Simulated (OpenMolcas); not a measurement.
# Eu³⁺ among point charges: CASSCF levels and susceptibility

Aim: the splitting of the states of Eu³⁺ in the field of 6 point charges, its lowest levels with spin-orbit coupling and its magnetic susceptibility.

Method: state-averaged CASSCF, spin-orbit coupling by RASSI with atomic mean-field integrals. Code: OpenMolcas 26.06.

**1. What is computed**

| Quantity | Value |
| --- | --- |
| Species | Eu³⁺ (europium, Z = 63, 60 electrons) |
| Basis | ANO-RCC-VTZP [8s7p5d3f2g1h], 104 functions |
| Scalar Hamiltonian | DKH2, point nucleus |
| Inactive shells | 1s 2s 2p 3s 3p 3d 4s 4p 4d 5s 5p |
| Active space | 6 electrons in 7 orbitals (4f) |
| Some configurations of this space | 4f6 |
| Orbitals | optimised for the highest spin of each parity, averaged over all roots |

Outer shells as boxes (Hund's rule):

4f6
```
4f [↑ ][↑ ][↑ ][↑ ][↑ ][↑ ][  ]
```

The ion sits among 6 point charges of -1 e arranged as an octahedron (Oh), 2.5 Å from the ion.

The work runs as a chain of OpenMolcas steps in one folder; each step below is one input file. Labels, J, g values, rates, χT and fits are worked out afterwards by a script from the matrices that RASSI stores. The input lists half of the charges; inversion (Group=XYZ) makes the rest.

**2. GATEWAY and SEWARD: basis and integrals**

Input file a.inp:

```
&GATEWAY
Coord
1

Eu 0.0 0.0 0.0
Basis=ANO-RCC-VTZP
Group=XYZ
NoMove
AngMom=0.0 0.0 0.0
AMFI
XField
3 Angstrom 0
2.500000 0.000000 0.000000 -1.000000
0.000000 2.500000 0.000000 -1.000000
0.000000 0.000000 2.500000 -1.000000
&SEWARD
```

On the command line:

```sh
> OMP_NUM_THREADS=1 MOLCAS_MEM=2252 MOLCAS_PROJECT=a pymolcas a.inp > a.log
```

Output:

```text
Basis set label: EU.ANO-RCC...8S7P5D3F2G1H.

      Electronic valence basis set:
      ------------------
      Associated Effective Charge  63.000000 au
      Associated Actual Charge     63.000000 au
      Nuclear Model: Point charge

      Shell  nPrim  nBasis  Cartesian Spherical Contaminant
         s      25       8        X
         p      22       7        X
         d      15       5                 X
         f      11       3                 X
         g       4       2                 X
         h       2       1                 X
                  Relativistic Douglas-Kroll-Hess integrals:
                    - DKH order of Hamiltonian: 2
                    - DKH order of Properties : 0
                  Atomic mean-field integrals
```

**3. Reference wave functions, septets of even parity, 7 roots**

Input file a.inp:

```
&RASSCF
FileOrb=start.orb
Symmetry=1
Spin=7
nActEl=6 0 0
Inactive=15 12
Ras2=0 7
CIRoot=7 7 1
SDav=7
CIMx=300
Iter=120 100
PrWF=0.3
OrbListing=Nothing
MaxOrb=0
>>> COPY $Project.JobIph JOB001
```

start.orb holds the contracted functions of the basis, ordered by shell, or the orbitals of the step before.

Output, shortened:

```text
[...]
      Number of active orbitals                  7
[...]
      Spin quantum number                      3.0
[...]
      Active orbitals                            0   7
[...]
      Number of CSFs                             7
      Number of root(s) required                 7
[...]
      Convergence after 12 iterations
[...]
      Natural orbitals and occupation numbers for root  1
      sym 2:   0.000000   1.000000   1.000000   1.000000   1.000000   1.000000   1.000000
      Natural orbitals and occupation numbers for root  2
      sym 2:   1.000000   1.000000   1.000000   0.000000   1.000000   1.000000   1.000000
      Natural orbitals and occupation numbers for root  3
      sym 2:   1.000000   1.000000   1.000000   1.000000   1.000000   1.000000   0.000000
::    RASSCF root number  1 Total energy: -10837.34444153
::    RASSCF root number  2 Total energy: -10837.34444153
::    RASSCF root number  3 Total energy: -10837.34444153
::    RASSCF root number  4 Total energy: -10837.34373813
::    RASSCF root number  5 Total energy: -10837.34373813
::    RASSCF root number  6 Total energy: -10837.34373813
::    RASSCF root number  7 Total energy: -10837.34306375
```

**4. Reference wave functions, quintets of even parity, 140 roots**

Input file a.inp:

```
&RASSCF
FileOrb=start.orb
Symmetry=1
Spin=5
nActEl=6 0 0
Inactive=15 12
Ras2=0 7
CIRoot=140 140 1
SDav=140
CIMx=300
Iter=120 100
PrWF=0.3
OrbListing=Nothing
MaxOrb=0
CIOnly
>>> COPY $Project.JobIph JOB002
```

Output, shortened:

```text
[...]
      Number of active orbitals                  7
[...]
      Spin quantum number                      2.0
[...]
      Active orbitals                            0   7
[...]
      Number of CSFs                           140
      Number of root(s) required               140
[...]
      Natural orbitals and occupation numbers for root  1
      sym 2:   0.773087   0.888433   0.909759   0.825170   0.772174   0.908181   0.923196
      Natural orbitals and occupation numbers for root  2
      sym 2:   0.919036   0.899600   0.818155   0.926920   0.882489   0.780324   0.773476
      Natural orbitals and occupation numbers for root  3
      sym 2:   0.782299   0.926456   0.890303   0.876666   0.930825   0.818035   0.775416
::    RASSCF root number  1 Total energy: -10837.23362431
::    RASSCF root number  2 Total energy: -10837.23362431
::    RASSCF root number  3 Total energy: -10837.23362431
[...]
::    RASSCF root number 27 Total energy: -10837.21191635
::    RASSCF root number 28 Total energy: -10837.21191635
::    RASSCF root number 29 Total energy: -10837.21153761
::    RASSCF root number 30 Total energy: -10837.21153761
```

CIOnly: the orbitals of an earlier block are kept, and only the CI is solved.

**5. Reference wave functions, triplets of even parity, 162 roots**

Input file a.inp:

```
&RASSCF
FileOrb=start.orb
Symmetry=1
Spin=3
nActEl=6 0 0
Inactive=15 12
Ras2=0 7
CIRoot=162 162 1
SDav=588
CIMx=300
Iter=120 100
PrWF=0.3
OrbListing=Nothing
MaxOrb=0
CIOnly
>>> COPY $Project.JobIph JOB003
```

Output, shortened:

```text
[...]
      Number of active orbitals                  7
[...]
      Spin quantum number                      1.0
[...]
      Active orbitals                            0   7
[...]
      Number of CSFs                           588
      Number of root(s) required               162
[...]
      Natural orbitals and occupation numbers for root  1
      sym 2:   0.846635   0.864790   0.860599   0.847829   0.869074   0.861366   0.849708
      Natural orbitals and occupation numbers for root  2
      sym 2:   0.848441   0.860474   0.865364   0.861319   0.868618   0.846469   0.849314
      Natural orbitals and occupation numbers for root  3
      sym 2:   0.847458   0.863818   0.869845   0.861433   0.860974   0.849587   0.846885
::    RASSCF root number  1 Total energy: -10837.14029292
::    RASSCF root number  2 Total energy: -10837.14029292
::    RASSCF root number  3 Total energy: -10837.14029292
[...]
::    RASSCF root number 27 Total energy: -10837.13075775
::    RASSCF root number 28 Total energy: -10837.13072321
::    RASSCF root number 29 Total energy: -10837.13072321
::    RASSCF root number 30 Total energy: -10837.13072321
```

CIOnly: the orbitals of an earlier block are kept, and only the CI is solved.

**6. RASSI: spin-orbit coupling between the states**

Input file a.inp:

```
&RASSI
NrOfJobIphs=3 7 77 3
1 2 3 4 5 6 7
1 2 3 4 5 6 7 8 9 10 11 12 13 14 15 16 17 18 19 20 21 22 23 24 25 26 27
28 29 30 31 32 33 34 35 36 37 38 39 40 41 42 43 44 45 46 47 48 49 50 51
52 53 54 55 56 57 58 59 60 61 62 63 64 65 66 67 68 69 70 71 72 73 74 75
76 77
1 2 3
IphNames
JOB001
JOB002
JOB003
EJob
SpinOrbit
DIPRint=1.0
SOCoupling=1000.0
Subsets=2
Property=9
'ANGMOM' 1 'ANGMOM' 2 'ANGMOM' 3 'MLTPL  1' 1 'MLTPL  1' 2 'MLTPL  1' 3
'AMFI' 1 'AMFI' 2 'AMFI' 3
SOProperty=3
'ANGMOM' 1 'ANGMOM' 2 'ANGMOM' 3
```

Output:

```text
SPIN-FREE ENERGIES:
  (Shifted by EMIN (a.u.) =     -10837.3444415342)

 SF State       Relative EMIN(au)   Rel lowest level(eV)    D:o, cm**(-1)      L_eff

     1             0.0000000000        0.0000000000              0.0000         3.0
     2             0.0000000000        0.0000000000              0.0000         3.0
     3             0.0000000000        0.0000000000              0.0000         3.0
     4             0.0007034022        0.0191405477            154.3789         3.0
     5             0.0007034022        0.0191405477            154.3789         3.0
     6             0.0007034022        0.0191405477            154.3789         3.0
     7             0.0013777855        0.0374914540            302.3890         3.0
     8             0.1108172199        3.0154901727          24321.5685         2.0
     9             0.1108172199        3.0154901727          24321.5685         2.0
    10             0.1108172199        3.0154901727          24321.5685         2.0
    11             0.1110128333        3.0208130853          24364.5007         2.0
    12             0.1110128333        3.0208130853          24364.5007         2.0
    13             0.1262242187        3.4347359674          27703.0139         8.0
    14             0.1262242187        3.4347359674          27703.0139         8.0
    15             0.1262242187        3.4347359674          27703.0139         8.0
    16             0.1262927075        3.4365996433          27718.0454         8.0
    17             0.1262927075        3.4365996433          27718.0454         8.0
    18             0.1264963851        3.4421419935          27762.7475         8.0
    19             0.1264963851        3.4421419935          27762.7475         8.0
    20             0.1264963851        3.4421419935          27762.7475         8.0
    21             0.1267878712        3.4500737358          27826.7213         8.0
    22             0.1267878712        3.4500737358          27826.7213         8.0
    23             0.1267878712        3.4500737358          27826.7213         8.0
    24             0.1274021702        3.4667896630          27961.5443         8.0
    25             0.1274021702        3.4667896630          27961.5443         8.0
    26             0.1274338927        3.4676528758          27968.5066         8.0
    27             0.1274338927        3.4676528758          27968.5066         8.0
    28             0.1274338927        3.4676528758          27968.5066         8.0
    29             0.1274862199        3.4690767717          27979.9911         8.0
    30             0.1323055058        3.6002162220          29037.7021         4.0
    31             0.1324320259        3.6036590086          29065.4701         4.0
    32             0.1324320259        3.6036590086          29065.4701         4.0
    33             0.1324320259        3.6036590086          29065.4701         4.0
    34             0.1325251872        3.6061940575          29085.9166         4.0
    35             0.1325251872        3.6061940575          29085.9166         4.0
    36             0.1329039244        3.6165000217          29169.0398         4.0
    37             0.1329039244        3.6165000217          29169.0398         4.0
    38             0.1329039244        3.6165000217          29169.0398         4.0
    39             0.1526481759        4.1537684729          33502.4021         5.0
    40             0.1526481759        4.1537684729          33502.4021         5.0
Eigenvalues of complex Hamiltonian:
   -----------------------------------
  (Shifted by EMIN (a.u.) =     -10837.3444415342)

 SO State       Relative EMIN(au)   Rel lowest level(eV)    D:o, cm**(-1)     J-value

     1            -0.0175795768        0.0000000000              0.0000         0.0
     2            -0.0158721178        0.0464623272            374.7439         0.6
     3            -0.0158721178        0.0464623271            374.7439         1.0
     4            -0.0158721178        0.0464623268            374.7439         0.6
     5            -0.0130208882        0.1240482362           1000.5165         1.9
     6            -0.0130208882        0.1240482357           1000.5165         1.2
     7            -0.0126336950        0.1345842986           1085.4956         1.8
     8            -0.0126336950        0.1345842988           1085.4956         1.8
     9            -0.0126336950        0.1345842989           1085.4956         1.0
    10            -0.0088659238        0.2371105773           1912.4258         2.4
    11            -0.0087360779        0.2406438642           1940.9237         2.4
    12            -0.0087360779        0.2406438642           1940.9237         2.4
    13            -0.0087360779        0.2406438641           1940.9237         2.4
    14            -0.0086386642        0.2432946273           1962.3035         2.0
    15            -0.0086386642        0.2432946273           1962.3035         3.0
    16            -0.0086386642        0.2432946274           1962.3035         2.0
    17            -0.0043234286        0.3607181678           2909.3882         3.0
    18            -0.0043234286        0.3607181682           2909.3882         3.0
    19            -0.0043234286        0.3607181679           2909.3882         3.5
    20            -0.0039436972        0.3710511863           2992.7296         3.0
    21            -0.0039436972        0.3710511864           2992.7296         3.4
    22            -0.0038532179        0.3735132540           3012.5876         1.6
    23            -0.0038532179        0.3735132540           3012.5876         3.8
    24            -0.0038532179        0.3735132541           3012.5876         3.8
    25            -0.0037388064        0.3766265491           3037.6980         3.2
    26             0.0009628199        0.5045643188           4069.5857         4.2
    27             0.0009628199        0.5045643189           4069.5857         4.2
    28             0.0009628199        0.5045643189           4069.5857         3.6
    29             0.0010173344        0.5060477323           4081.5502         3.3
    30             0.0010173344        0.5060477324           4081.5502         4.6
    31             0.0012074076        0.5112198898           4123.2665         3.7
    32             0.0012074076        0.5112198897           4123.2665         4.6
    33             0.0012074076        0.5112198897           4123.2665         3.7
    34             0.0013783835        0.5158723812           4160.7914         4.8
    35             0.0013783835        0.5158723810           4160.7914         3.6
    36             0.0013783835        0.5158723813           4160.7914         3.6
    37             0.0065562194        0.6567684717           5297.1950         5.1
    38             0.0065562193        0.6567684713           5297.1950         4.6
    39             0.0065880815        0.6576354846           5304.1879         2.2
    40             0.0065880815        0.6576354846           5304.1879         5.7
    41             0.0065880815        0.6576354853           5304.1879         5.7
Weights of the five most important spin-orbit-free states for each spin-orbit state.

 SO State  Total energy (au)           Spin-free states, spin, and weights
 -------------------------------------------------------------------------------------------------------
    1        -0.017580       1 3.0  0.1455    2 3.0  0.1455    3 3.0  0.1455    4 3.0  0.1314    5 3.0  0.1314
    2        -0.015872       3 3.0  0.2243    2 3.0  0.2207    6 3.0  0.1355    4 3.0  0.1331    5 3.0  0.1266
    3        -0.015872       3 3.0  0.2238    1 3.0  0.2207    5 3.0  0.1331    6 3.0  0.1328    4 3.0  0.1293
    4        -0.015872       1 3.0  0.2243    2 3.0  0.2238    5 3.0  0.1355    4 3.0  0.1328    6 3.0  0.1268
    5        -0.013021       3 3.0  0.2395    1 3.0  0.2075    2 3.0  0.1993    6 3.0  0.1962    5 3.0  0.0924
    6        -0.013021       2 3.0  0.2316    1 3.0  0.2233    3 3.0  0.1914    4 3.0  0.1803    5 3.0  0.1243
    7        -0.012634       1 3.0  0.2762    4 3.0  0.2209    6 3.0  0.1998    7 3.0  0.1847    2 3.0  0.0342
    8        -0.012634       3 3.0  0.2779    4 3.0  0.2218    5 3.0  0.1996    7 3.0  0.1847    1 3.0  0.0328
    9        -0.012634       2 3.0  0.2766    6 3.0  0.2216    5 3.0  0.2212    7 3.0  0.1847    1 3.0  0.0340
   10        -0.008866       2 3.0  0.1711    3 3.0  0.1711    1 3.0  0.1711    5 3.0  0.1561    6 3.0  0.1561
   11        -0.008736       7 3.0  0.1779    3 3.0  0.1723    2 3.0  0.1715    4 3.0  0.1636    6 3.0  0.1420
   12        -0.008736       7 3.0  0.1779    3 3.0  0.1721    1 3.0  0.1715    6 3.0  0.1638    5 3.0  0.1635
```

These steps took 2.1 min in all on 1 thread of Intel Xeon Platinum 8488C (Sapphire Rapids), shared host.

States without spin-orbit coupling:

| state | degeneracy | E (cm-1) | free-ion L (%) |
| --- | --- | --- | --- |
| 7T1 | 3 | 0 | F (100) |
| 7T2 | 3 | 154 | F (100) |
| 7A2 | 1 | 302 | F (100) |
| 5T2 | 3 | 24322 | D (100) |
| 5E | 2 | 24365 | D (100) |
| 5T2 | 3 | 27703 | L (100) |
| 5E | 2 | 27718 | L (100) |
| 5T1 | 3 | 27763 | L (100) |
| 5T2 | 3 | 27827 | L (100) |
| 5E | 2 | 27962 | L (100) |
| 5T1 | 3 | 27969 | L (100) |
| 5A1 | 1 | 27980 | L (100) |
| 5A1 | 1 | 29038 | G (100) |
| 5T1 | 3 | 29065 | G (100) |
| 5E | 2 | 29086 | G (100) |
| 5T2 | 3 | 29169 | G (100) |
| 5T1 | 3 | 33502 | H (100) |
| 5T2 | 3 | 33567 | H (100) |
| 5E | 2 | 33696 | H (100) |
| 5T1 | 3 | 33724 | H (100) |

With spin-orbit coupling:

```
E (cm-1)  Degeneracy  Label  2S+1     J  abs mJ (%)
     0.0           1     A1     7  0.02     0 (100)
   374.7           3     T1     7  1.01      1 (67)
    1001           2      E     7  2.00      2 (50)
    1085           3     T2     7  2.01      1 (66)
    1912           1     A2     7  3.00     2 (100)
    1941           3     T2     7  3.00      1 (42)
    1962           3     T1     7  3.00      3 (42)
    2909           3     T2     7  4.00      3 (58)
    2993           2      E     7  4.00      2 (50)
    3013           3     T1     7  4.00      1 (58)
    3038           1     A1     7  4.00      0 (58)
    4070           3     T1     7  5.00      3 (58)
    4082           2      E     7  5.00      2 (50)
    4123           3     T2     7  5.01      2 (33)
    4161           3     T1     7  5.00      5 (35)
    5297           2      E     7  6.00      0 (44)
    5304           3     T2     7  6.00      1 (54)
    5324           1     A2     7  6.00      2 (69)
    5393           3     T2     7  5.99      5 (41)
    5409           3     T1     7  6.00      4 (33)
    5422           1     A1     7  6.00      4 (87)
   20694           1     A1     5  0.00     0 (100)
   22249           3     T1     5  1.00      1 (67)
   24905           3     T2     5  2.00      1 (67)
```

The table of states holds 20 of 36 computed; the rest, higher up, is left out.

Powder χT (cm³ K/mol): 0.01 at 2 K, 0.03 at 5 K, 0.05 at 10 K, 0.11 at 20 K, 0.27 at 50 K, 0.54 at 100 K, 0.80 at 150 K, 1.00 at 200 K, 1.17 at 250 K, 1.30 at 300 K.

Orbitals of the lowest block (energies include the constant potential of the surroundings):

| shell | space | energy (hartree) | mean occupation | ⟨r²⟩ (bohr²) |
| --- | --- | --- | --- | --- |
| 1s | inactive | -1789.5476 | 2.000 | 0.000645 |
| 2s | inactive | -298.2627 | 2.000 | 0.0106 |
| 2p | inactive | -266.0853 | 6.000 | 0.00853 |
| 3s | inactive | -67.4203 | 2.000 | 0.0706 |
| 3p | inactive | -57.1321 | 6.000 | 0.0707 |
| 3d | inactive | -43.0993 | 10.000 | 0.0598 |
| 4s | inactive | -14.1466 | 2.000 | 0.361 |
| 4p | inactive | -10.6451 | 6.000 | 0.406 |
| 4d | inactive | -5.5858 | 10.000 | 0.496 |
| 4f | RAS2 |  | 6.000 | 0.911 |
| 5s | inactive | -1.7998 | 2.000 | 2.13 |
| 5p | inactive | -0.8282 | 6.000 | 2.78 |

**7. What came out**

```
                                            quantity                            value
                                              method                           CASSCF
                              spin-free ground state  7T1, 3-fold in its orbital part
first state of the same spin within the active space                  7T2 at 154 cm⁻¹
                                        lowest level                        1-fold A1
                                          next level                       374.7 cm⁻¹
                                         χT at 300 K                   1.30 cm³ K/mol
                           effective moment at 300 K                          3.22 μB
```

The spin-free ground state (7T1) comes to 100 % from free-ion F terms and keeps the highest spin of the shell. The quintets, triplets rest on orbitals optimised for another spin in at least one step, which raises them against the optimised states. Not all states of the active space went into the spin-orbit step. High states of lower spin are left out of the spin-orbit mixing, and CASSCF puts spin-flip levels too high. This is an electrostatic model: the charges have no orbitals.
